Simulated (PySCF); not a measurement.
# A diatomic session: CmP

One job finds the state of CmP, follows it along the bond with each method and fits the curves.

The runs use PySCF 2.14.0; Cm jorge-TZP-DKH, P jorge-TZP-DKH, spin-free X2C with a Gaussian nucleus.

**1. Set-up**

Settings of the job:

```yaml
atoms: Cm, P
charge: 0
basis: Cm jorge-TZP-DKH, P jorge-TZP-DKH
Hamiltonian: spin-free X2C with a Gaussian nucleus
basis_functions: 149
electrons_treated: 111
masses_in_u: 247.0703, 30.9738
levels: PBE0, PBE, r²SCAN, M06, B3LYP, LC-ωPBE, HF, MP2, SCS-MP2
grid: 80 radial by 434 angular points
occupations: held fixed by the projection of orbital angular momentum
dissociation_limit: Cm + P, each in its ground configuration
starting_distance_in_angstrom: 2.369
values_of_2S_to_try: 5, 7, 9
```

Run with:

```sh
$ OMP_NUM_THREADS=4 python dia.py task.json out
```

After the search, every level is run at each distance in turn; below they are sorted by level.

**2. State search with unrestricted PBE0**

Unrestricted PBE0 solutions at 2.369 Å, counted from the lowest. The search isn't exhaustive.

| 2Ms+1 | unpaired | term | E (eV) | ⟨S²⟩ | ⟨Lz²⟩ | μ (D) |
| --- | --- | --- | --- | --- | --- | --- |
| 8 | σ ↑, π ↑↑, δ ↑↑, φ ↑↑ | ⁸Σ⁻ | 0.00 | 15.95 | 0.00 | -8.76 |
| 10 | σ ↑↑↑, π ↑↑, δ ↑↑, φ ↑↑ | ¹⁰Σ⁻ | 0.45 | 24.80 | 0.00 | -7.66 |
| 10 | σ ↑↑, π ↑↑↑, δ ↑↑, φ ↑↑ | ¹⁰Π | 0.48 | 24.77 | 1.05 | -7.52 |
| 10 | σ ↑↑, π ↑↑↑, δ ↑↑, φ ↑↑ | ¹⁰Π | 0.48 | 24.77 | 1.05 | -7.52 |
| 8 | σ ↑↑, π ↑, δ ↑↑, φ ↑↑ | not assigned | 0.50 | 16.74 | 1.03 | -7.60 |
| 6 | π ↑, δ ↑↑, φ ↑↑ | not assigned | 0.83 | 10.63 | 1.04 | -7.17 |
| 6 | π ↑, δ ↑↑, φ ↑↑ | not assigned | 0.83 | 10.63 | 1.04 | -7.17 |
| 8 | π ↑↑↑, δ ↑↑, φ ↑↑ | not assigned | 0.89 | 16.67 | 1.03 | -7.26 |
| 6 | σ ↓, π ↑↑, δ ↑↑, φ ↑↑ | not assigned | 1.05 | 10.65 | 0.00 | -7.87 |
| 10 | σ ↑, π ↑↑↑, δ ↑↑↑, φ ↑↑ | not assigned | 1.80 | 24.80 | 5.02 | -7.87 |
| 10 | σ ↑↑, π ↑↑, δ ↑↑↑, φ ↑↑ | ¹⁰Δ | 1.86 | 24.81 | 4.00 | -8.48 |
| 6 | σ ↑, δ ↑↑, φ ↑↑ | not assigned | 2.15 | 10.66 | 0.00 | -3.70 |
| 8 | σ ↑↑, π ↑↑, δ ↑, φ ↑↑ | ⁸Δ | 2.90 | 15.86 | 4.01 | -9.70 |
| 6 | σ ↑, π ↑, δ ↑↑, φ ↑ | not assigned | 3.00 | 9.58 | 10.01 | -9.03 |

A term symbol stands only where ⟨S²⟩ and ⟨Lz²⟩ are near those of a pure state. A positive dipole means Cm(−)P(+).

Followed over a short scan are these candidates:

| 2Ms+1 | unpaired | R at minimum (Å) | energy at minimum (eV) |
| --- | --- | --- | --- |
| 8 | σ ↑, π ↑↑, δ ↑↑, φ ↑↑ | 2.33 | 0.00 |
| 10 | σ ↑↑↑, π ↑↑, δ ↑↑, φ ↑↑ | 2.32 | 0.44 |
| 6 | π ↑, δ ↑↑, φ ↑↑ | 2.45 | 0.78 |

The search made 29 SCF attempts at the starting distance; with the short scans it took 6.2 min of wall time (4 threads of Intel Xeon Platinum 8259CL at 2.50GHz (Skylake/Cascade Lake), shared host).

**3. PBE0 along the bond**

State followed: ⁸Σ⁻ (octet), unpaired electrons σ ↑, π ↑↑, δ ↑↑, φ ↑↑, about 7.1 electrons in the 5f shell (Mulliken). The scan is laid around 2.329 Å.

The SCF at the reference distance, 2.329 Å, printed:

```text
******** <class 'pyscf.dft.uks_symm.SymAdaptedUKS'> ********
method = SymAdaptedUKS
initial guess = minao
damping factor = 0
level_shift factor = 0
DIIS = <class 'pyscf.scf.diis.CDIIS'>
diis_start_cycle = 1
diis_space = 10
diis_damp = 0
SCF conv_tol = 1e-09
SCF conv_tol_grad = None
SCF max_cycles = 60
direct_scf = False
max_memory 7000 MB (current use 3040 MB)
number electrons alpha = 59  beta = 52
XC library pyscf.dft.libxc version 7.0.0
    S. Lehtola, C. Steigemann, M. J.T. Oliveira, and M. A.L. Marques.,  SoftwareX 7, 1–5 (2018)
XC functionals = PBE0
    C. Adamo and V. Barone.,  J. Chem. Phys. 110, 6158 (1999)
    M. Ernzerhof and G. E. Scuseria.,  J. Chem. Phys. 110, 5029 (1999)
small_rho_cutoff = 0
Overwritten attributes  get_occ get_j get_k get_jk get_hcore  of <class 'pyscf.dft.uks_symm.SymAdaptedUKS'>
<class 'pyscf.dft.uks_symm.SymAdaptedUKS'> does not have attributes  refdm
Set gradient conv threshold to 3.16228e-05
init E= -31541.4999131756
cycle= 1 E= -31541.4786467838  delta_E= 0.0213  |g|= 0.0262  |ddm|= 0.157
cycle= 2 E= -31541.478386131  delta_E= 0.000261  |g|= 0.0454  |ddm|= 0.19
cycle= 3 E= -31541.4788409636  delta_E= -0.000455  |g|= 0.00376  |ddm|= 0.0815
cycle= 4 E= -31541.4788430046  delta_E= -2.04e-06  |g|= 0.00217  |ddm|= 0.0115
cycle= 5 E= -31541.4788452296  delta_E= -2.22e-06  |g|= 0.00129  |ddm|= 0.0207
cycle= 6 E= -31541.4788469762  delta_E= -1.75e-06  |g|= 0.000423  |ddm|= 0.00974
cycle= 7 E= -31541.4788476625  delta_E= -6.86e-07  |g|= 0.000278  |ddm|= 0.0151
cycle= 8 E= -31541.4788481306  delta_E= -4.68e-07  |g|= 0.000116  |ddm|= 0.0157
cycle= 9 E= -31541.4788483526  delta_E= -2.22e-07  |g|= 5.22e-05  |ddm|= 0.0166
cycle= 10 E= -31541.478848391  delta_E= -3.85e-08  |g|= 2.27e-05  |ddm|= 0.00847
cycle= 11 E= -31541.4788483937  delta_E= -2.63e-09  |g|= 1.18e-05  |ddm|= 0.00188
cycle= 12 E= -31541.4788483942  delta_E= -4.73e-10  |g|= 3.08e-06  |ddm|= 0.000642
Extra cycle  E= -31541.4788483942  delta_E= -2.55e-11  |g|= 2.79e-06  |ddm|= 4.9e-05
converged SCF energy = -31541.4788483942  <S^2> = 15.922984  2S+1 = 8.0431298
```

The curve and what changes along it:

| R (Å) | E (eV) | μ (D) | Mulliken charge of Cm (e) | Mayer bond order | ⟨S²⟩ | HOMO (eV) | LUMO (eV) |
| --- | --- | --- | --- | --- | --- | --- | --- |
| 2.0029 | 1.4868 | -6.45 | 0.99 | 2.92 | 15.87 | -3.86 | -1.40 |
| 2.0961 | 0.6742 | -7.21 | 0.97 | 2.86 | 15.86 | -4.05 | -1.53 |
| 2.1893 | 0.2134 | -7.84 | 0.95 | 2.81 | 15.87 | -4.22 | -1.64 |
| 2.2591 | 0.0468 | -8.24 | 0.93 | 2.76 | 15.89 | -4.33 | -1.71 |
| 2.3290 | 0.0000 | -8.59 | 0.90 | 2.71 | 15.92 | -4.36 | -1.78 |
| 2.3989 | 0.0487 | -8.88 | 0.89 | 2.64 | 15.97 | -4.26 | -1.83 |
| 2.4920 | 0.2266 | -9.19 | 0.86 | 2.53 | 16.05 | -4.13 | -1.90 |
| 2.6085 | 0.5756 | -9.49 | 0.84 | 2.37 | 16.19 | -3.99 | -1.95 |
| 2.7482 | 1.0994 | -9.75 | 0.81 | 2.17 | 16.40 | -3.82 | -1.97 |
| 2.9345 | 1.8522 | -9.95 | 0.77 | 1.91 | 16.71 | -3.62 | -1.92 |

Fit: Re = 2.326 Å, ωe = 441 cm⁻¹, ωexe = 0.827 cm⁻¹, αe = 0.000283 cm⁻¹, Be = 0.1133 cm⁻¹, De = 4.75 eV, μ = -8.57 D.

Orbitals nearest the gap at 2.329 Å:

| spin | orbital | ε (eV) | filled | made of |
| --- | --- | --- | --- | --- |
| β | π | -25.07 | yes | Cm p 99 % |
| β | σ | -12.51 | yes | P s 88 % |
| α | δ | -9.11 | yes | Cm f 100 % |
| α | σ | -9.04 | yes | Cm f 93 % |
| β | σ | -4.55 | yes | P p 62 %, Cm s 20 %, Cm d 10 % |
| β | π | -4.51 | yes | P p 77 %, Cm d 17 % |
| β | π | -4.51 | yes | P p 77 %, Cm d 17 % |
| α | σ | -4.43 | yes | Cm s 57 %, P p 29 % |
| α | π | -4.36 | yes | P p 59 %, Cm d 39 % |
| α | π | -4.36 | yes | P p 59 %, Cm d 39 % |
| α | σ | -1.78 | no | Cm d 45 %, Cm s 38 %, P p 16 % |
| β | σ | -1.36 | no | Cm s 76 %, Cm d 16 % |
| α | δ | -0.43 | no | Cm d 99 % |
| β | σ | 0.25 | no | Cm f 79 %, Cm d 22 % |

Polarisability there: 137.1 bohr³ along the bond, 32.4 across it. Without diffuse functions these come out too small, above all across the bond.

**4. Orbitals, density and potential**

Orbitals, density, ELF and potential are computed afterwards from the orbital file.

Frontier orbitals at PBE0 (alpha spin), with the share of their density that lies nearest to each atom:

| orbital | energy (eV) | lies on |
| --- | --- | --- |
| HOMO | -4.36 | P2 67 %; Cm1 33 % |
| LUMO | -1.78 | Cm1 74 %; P2 26 % |

ELF in a plane through or near 2 of the atoms.

Ten even steps from ' ' (0.00) to '@' (0.90):
```
                        ................                
        ......        ..::====--::::::::::..            
    ..--====--..      ..==******++========::....        
  ..==++**++--..        --##%%%%##********++--::..      
  ::++****++--          --##%%%%%%########**==--..      
..==**##**==::..::::::....++%%@@@@%%%%%%%%##**++--..    
::++****==--::==****++==::--**@@@@%%%%@@@@@@%%##==::    
--++**++----==****++++++==--==%%##==--**@@@@@@%%**--    
==****++::--++++==**++==++--==**::--==..##@@@@@@##==..  
==****==::--++==##**++++++==--==..**++====@@@@@@%%==..  
==****==::--++==##**==++++==--==..**++====@@@@@@%%==..  
==****++::--++++==****==++--==**..--++..##@@@@@@##==..  
--++**++----==****++++++==--==%%##==--**@@@@@@%%**--    
::++****==--::==******==::--**@@@@%%@@@@@@@@%%##==::    
..==**##**==::..::::::....++##@@@@%%%%%%%%##**++--..    
  ::++****++--          --##%%%%%%########**==--..      
  ..==++**++--..        --##%%%%##********==--::..      
    ..--====--..      ..==******++========::....        
        ......        ..::====--::::::::::..            
                        ................                
```
The map spans 7.5 Å across and 5.2 Å up, centred on the molecule. Atoms in the plane (x, y in Å): Cm1 (-1.2, 0.0), P2 (1.2, 0.0).

log10 of the density (e/Å³) in the same plane.

Ten even steps from ' ' (-4.0) to '@' (4.3):
```
        ........................................        
    ................::::::::::::::::::::::::........    
  ......::::::::::::::::::::::::::::::::::::::::....    
....::::::::::::::::::--------------------::::::::....  
....::::::::--------------------------------::::::....  
..::::::----------====----------====----------::::::....
..::::--------============================------::::....
::::--------==++++++++++====================------::....
::::------====++******++++========++**++====------::::..
::::------====++**@@%%**++======++**##**====------::::..
::::------====++**@@%%**++======++**##**====------::::..
::::------====++******++++========++**++====------::::..
::::--------==++++++++++====================------::....
..::::--------============================------::::....
..::::::----------====----------====----------::::::....
....::::::::--------------------------------::::::....  
....::::::::::::::::::--------------------::::::::....  
  ......::::::::::::::::::::::::::::::::::::::::....    
    ................::::::::::::::::::::::::........    
        ........................................        
```
The map spans 7.5 Å across and 5.2 Å up, centred on the molecule. Atoms in the plane (x, y in Å): Cm1 (-1.2, 0.0), P2 (1.2, 0.0).

The spin density lies nearest to Cm1 93 %; P2 7 % (beta excess).

**5. Other states along the same grid**

State 2: ¹⁰Σ⁻ (decet), unpaired electrons σ ↑↑↑, π ↑↑, δ ↑↑, φ ↑↑, an excited solution, about 7.0 electrons in the 5f shell (Mulliken).

Output of the SCF at 2.329 Å:

```text
******** <class 'pyscf.dft.uks_symm.SymAdaptedUKS'> ********
method = SymAdaptedUKS
initial guess = minao
damping factor = 0
level_shift factor = 0
DIIS = <class 'pyscf.scf.diis.CDIIS'>
diis_start_cycle = 1
diis_space = 10
diis_damp = 0
SCF conv_tol = 1e-09
SCF conv_tol_grad = None
SCF max_cycles = 60
direct_scf = False
max_memory 7000 MB (current use 3135 MB)
number electrons alpha = 60  beta = 51
XC library pyscf.dft.libxc version 7.0.0
    S. Lehtola, C. Steigemann, M. J.T. Oliveira, and M. A.L. Marques.,  SoftwareX 7, 1–5 (2018)
XC functionals = PBE0
    C. Adamo and V. Barone.,  J. Chem. Phys. 110, 6158 (1999)
    M. Ernzerhof and G. E. Scuseria.,  J. Chem. Phys. 110, 5029 (1999)
small_rho_cutoff = 0
Set gradient conv threshold to 3.16228e-05
init E= -31541.4841253559
cycle= 1 E= -31541.4622491087  delta_E= 0.0219  |g|= 0.0286  |ddm|= 0.136
cycle= 2 E= -31541.4620495143  delta_E= 0.0002  |g|= 0.0441  |ddm|= 0.161
cycle= 3 E= -31541.4624436653  delta_E= -0.000394  |g|= 0.00288  |ddm|= 0.0653
cycle= 4 E= -31541.4624448111  delta_E= -1.15e-06  |g|= 0.00202  |ddm|= 0.00781
cycle= 5 E= -31541.4624471469  delta_E= -2.34e-06  |g|= 0.000417  |ddm|= 0.00494
cycle= 6 E= -31541.4624474578  delta_E= -3.11e-07  |g|= 0.000143  |ddm|= 0.00269
cycle= 7 E= -31541.4624475137  delta_E= -5.59e-08  |g|= 9.83e-05  |ddm|= 0.000893
cycle= 8 E= -31541.4624475333  delta_E= -1.96e-08  |g|= 3.34e-05  |ddm|= 0.000357
cycle= 9 E= -31541.4624475367  delta_E= -3.4e-09  |g|= 5.61e-06  |ddm|= 0.000282
cycle= 10 E= -31541.4624475367  delta_E= -5.46e-11  |g|= 1.57e-06  |ddm|= 9.44e-05
Extra cycle  E= -31541.4624475368  delta_E= -6.18e-11  |g|= 1.59e-06  |ddm|= 1.53e-05
converged SCF energy = -31541.4624475368  <S^2> = 24.798574  2S+1 = 10.00971
```

Re = 2.317 Å, ωe = 431 cm⁻¹, ωexe = 0.626 cm⁻¹, αe = 0.000263 cm⁻¹, Be = 0.1141 cm⁻¹, μ = -7.32 D. Its minimum lies 0.44 eV above that of the lowest state.

State 3: Ms = 2.5 determinant of mixed spin (⟨S²⟩ = 10.67), unpaired electrons π ↑, δ ↑↑, φ ↑↑, an excited solution, about 7.1 electrons in the 5f shell (Mulliken).

The SCF at the reference distance, 2.329 Å, printed:

```text
******** <class 'pyscf.dft.uks_symm.SymAdaptedUKS'> ********
method = SymAdaptedUKS
initial guess = minao
damping factor = 0
level_shift factor = 0
DIIS = <class 'pyscf.scf.diis.CDIIS'>
diis_start_cycle = 1
diis_space = 10
diis_damp = 0
SCF conv_tol = 1e-09
SCF conv_tol_grad = None
SCF max_cycles = 60
direct_scf = False
max_memory 7000 MB (current use 3135 MB)
number electrons alpha = 58  beta = 53
XC library pyscf.dft.libxc version 7.0.0
    S. Lehtola, C. Steigemann, M. J.T. Oliveira, and M. A.L. Marques.,  SoftwareX 7, 1–5 (2018)
XC functionals = PBE0
    C. Adamo and V. Barone.,  J. Chem. Phys. 110, 6158 (1999)
    M. Ernzerhof and G. E. Scuseria.,  J. Chem. Phys. 110, 5029 (1999)
small_rho_cutoff = 0
Set gradient conv threshold to 3.16228e-05
init E= -31541.464380402
cycle= 1 E= -31541.44516613  delta_E= 0.0192  |g|= 0.0188  |ddm|= 0.101
cycle= 2 E= -31541.4450895322  delta_E= 7.66e-05  |g|= 0.0293  |ddm|= 0.125
cycle= 3 E= -31541.4452534314  delta_E= -0.000164  |g|= 0.00232  |ddm|= 0.0614
cycle= 4 E= -31541.4452551089  delta_E= -1.68e-06  |g|= 0.00143  |ddm|= 0.00999
cycle= 5 E= -31541.4452560361  delta_E= -9.27e-07  |g|= 0.000598  |ddm|= 0.00987
cycle= 6 E= -31541.4452564017  delta_E= -3.66e-07  |g|= 0.000376  |ddm|= 0.00394
cycle= 7 E= -31541.4452565974  delta_E= -1.96e-07  |g|= 0.000129  |ddm|= 0.00635
cycle= 8 E= -31541.4452566315  delta_E= -3.4e-08  |g|= 7.31e-05  |ddm|= 0.00197
cycle= 9 E= -31541.4452566393  delta_E= -7.81e-09  |g|= 1.63e-05  |ddm|= 0.00133
cycle= 10 E= -31541.4452566401  delta_E= -8.55e-10  |g|= 1.02e-05  |ddm|= 0.000314
Extra cycle  E= -31541.4452566402  delta_E= -7.28e-11  |g|= 1.25e-05  |ddm|= 0.000132
converged SCF energy = -31541.4452566402  <S^2> = 10.617087  2S+1 = 6.5930531
```

Re = 2.454 Å, ωe = 378 cm⁻¹; the determinant mixes terms (⟨S²⟩ = 10.67, ⟨Lz²⟩ = 1.04), so these belong to no real state. Its minimum lies 0.79 eV above that of the lowest state.

Energy (eV) from the lowest point of the lowest state:

| R (Å) | lowest | state 2 | state 3 |
| --- | --- | --- | --- |
| 2.003 | 1.487 | 1.765 | 3.110 |
| 2.096 | 0.674 | 1.028 | 2.116 |
| 2.189 | 0.213 | 0.620 | 1.448 |
| 2.259 | 0.047 | 0.478 | 1.120 |
| 2.329 | 0.000 | 0.446 | 0.914 |
| 2.399 | 0.049 | 0.503 | 0.810 |
| 2.492 | 0.227 | 0.686 | 0.797 |
| 2.608 | 0.576 | 1.040 | 0.934 |
| 2.748 | 1.099 | 1.573 | 1.242 |
| 2.934 | 1.852 | 2.348 | 1.763 |

**6. PBE (GGA)**

The SCF at the reference distance, 2.329 Å, printed:

```text
******** <class 'pyscf.dft.uks_symm.SymAdaptedUKS'> ********
method = SymAdaptedUKS
initial guess = minao
damping factor = 0
level_shift factor = 0
DIIS = <class 'pyscf.scf.diis.CDIIS'>
diis_start_cycle = 1
diis_space = 10
diis_damp = 0
SCF conv_tol = 1e-09
SCF conv_tol_grad = None
SCF max_cycles = 60
direct_scf = False
max_memory 7000 MB (current use 3135 MB)
number electrons alpha = 59  beta = 52
XC library pyscf.dft.libxc version 7.0.0
    S. Lehtola, C. Steigemann, M. J.T. Oliveira, and M. A.L. Marques.,  SoftwareX 7, 1–5 (2018)
XC functionals = PBE
    J. P. Perdew, K. Burke, and M. Ernzerhof.,  Phys. Rev. Lett. 77, 3865 (1996)
    J. P. Perdew, K. Burke, and M. Ernzerhof.,  Phys. Rev. Lett. 78, 1396 (1997)
    J. P. Perdew, K. Burke, and M. Ernzerhof.,  Phys. Rev. Lett. 77, 3865 (1996)
    J. P. Perdew, K. Burke, and M. Ernzerhof.,  Phys. Rev. Lett. 78, 1396 (1997)
small_rho_cutoff = 0
Set gradient conv threshold to 3.16228e-05
init E= -31542.2142972689
cycle= 1 E= -31542.1891214367  delta_E= 0.0252  |g|= 0.273  |ddm|= 1.18
cycle= 2 E= -31541.6029021864  delta_E= 0.586  |g|= 1.17  |ddm|=  2.6
cycle= 3 E= -31542.21325038  delta_E= -0.61  |g|= 0.14  |ddm|=  2.6
cycle= 4 E= -31542.2216917924  delta_E= -0.00844  |g|= 0.0467  |ddm|= 0.242
cycle= 5 E= -31542.222120082  delta_E= -0.000428  |g|= 0.0163  |ddm|= 0.382
cycle= 6 E= -31542.2222126699  delta_E= -9.26e-05  |g|= 0.0124  |ddm|= 0.239
cycle= 7 E= -31542.2223275469  delta_E= -0.000115  |g|= 0.00206  |ddm|= 0.0816
cycle= 8 E= -31542.2223297517  delta_E= -2.2e-06  |g|= 0.000867  |ddm|= 0.0159
cycle= 9 E= -31542.2223304278  delta_E= -6.76e-07  |g|= 0.000411  |ddm|= 0.00725
cycle= 10 E= -31542.2223305787  delta_E= -1.51e-07  |g|= 0.000129  |ddm|= 0.00802
cycle= 11 E= -31542.2223306043  delta_E= -2.56e-08  |g|= 2.28e-05  |ddm|= 0.00559
cycle= 12 E= -31542.2223306045  delta_E= -2.11e-10  |g|= 2.16e-05  |ddm|= 0.000587
Extra cycle  E= -31542.2223305984  delta_E= 6.1e-09  |g|= 0.000124  |ddm|= 0.00018
converged SCF energy = -31542.2223305984  <S^2> = 15.85359  2S+1 = 8.0258556
```

Re = 2.325 Å, ωe = 432 cm⁻¹, ωexe = 0.685 cm⁻¹, αe = 0.000262 cm⁻¹, Be = 0.1133 cm⁻¹, De = 5.38 eV, μ = -8.00 D.

**7. r²SCAN**

Log of the SCF at 2.329 Å:

```text
******** <class 'pyscf.dft.uks_symm.SymAdaptedUKS'> ********
method = SymAdaptedUKS
initial guess = minao
damping factor = 0
level_shift factor = 0
DIIS = <class 'pyscf.scf.diis.CDIIS'>
diis_start_cycle = 1
diis_space = 10
diis_damp = 0
SCF conv_tol = 1e-09
SCF conv_tol_grad = None
SCF max_cycles = 60
direct_scf = False
max_memory 7000 MB (current use 3135 MB)
number electrons alpha = 59  beta = 52
XC library pyscf.dft.libxc version 7.0.0
    S. Lehtola, C. Steigemann, M. J.T. Oliveira, and M. A.L. Marques.,  SoftwareX 7, 1–5 (2018)
XC functionals = R2SCAN
    J. W. Furness, A. D. Kaplan, J. Ning, J. P. Perdew, and J. Sun.,  J. Phys. Chem. Lett. 11, 8208-8215 (2020)
    J. W. Furness, A. D. Kaplan, J. Ning, J. P. Perdew, and J. Sun.,  J. Phys. Chem. Lett. 11, 9248-9248 (2020)
    J. W. Furness, A. D. Kaplan, J. Ning, J. P. Perdew, and J. Sun.,  J. Phys. Chem. Lett. 11, 8208-8215 (2020)
    J. W. Furness, A. D. Kaplan, J. Ning, J. P. Perdew, and J. Sun.,  J. Phys. Chem. Lett. 11, 9248-9248 (2020)
small_rho_cutoff = 0
Set gradient conv threshold to 3.16228e-05
init E= -31541.4870437578
cycle= 1 E= -31541.4898238666  delta_E= -0.00278  |g|= 0.0516  |ddm|= 0.746
cycle= 2 E= -31541.4788702582  delta_E= 0.011  |g|= 0.153  |ddm|= 0.364
cycle= 3 E= -31541.4903580118  delta_E= -0.0115  |g|= 0.0282  |ddm|= 0.624
cycle= 4 E= -31541.4903810125  delta_E= -2.3e-05  |g|= 0.027  |ddm|= 0.38
cycle= 5 E= -31541.4907888718  delta_E= -0.000408  |g|= 0.00275  |ddm|= 0.21
cycle= 6 E= -31541.4907933896  delta_E= -4.52e-06  |g|= 0.00286  |ddm|= 0.067
cycle= 7 E= -31541.4908036903  delta_E= -1.03e-05  |g|= 0.000972  |ddm|= 0.0467
cycle= 8 E= -31541.4908055976  delta_E= -1.91e-06  |g|= 0.000142  |ddm|= 0.044
cycle= 9 E= -31541.4908056524  delta_E= -5.47e-08  |g|= 7.12e-05  |ddm|= 0.00761
cycle= 10 E= -31541.4908056558  delta_E= -3.49e-09  |g|= 2.09e-05  |ddm|= 0.000419
cycle= 11 E= -31541.4908056565  delta_E= -6.77e-10  |g|= 5.13e-06  |ddm|= 0.000175
Extra cycle  E= -31541.4908056564  delta_E= 1.16e-10  |g|= 1.44e-05  |ddm|= 9.15e-05
converged SCF energy = -31541.4908056564  <S^2> = 16.009536  2S+1 = 8.0646231
```

Re = 2.321 Å, ωe = 438 cm⁻¹, ωexe = 0.846 cm⁻¹, αe = 0.000292 cm⁻¹, Be = 0.1137 cm⁻¹, De = 5.16 eV, μ = -8.42 D.

(Continued in part 2 of 2.)
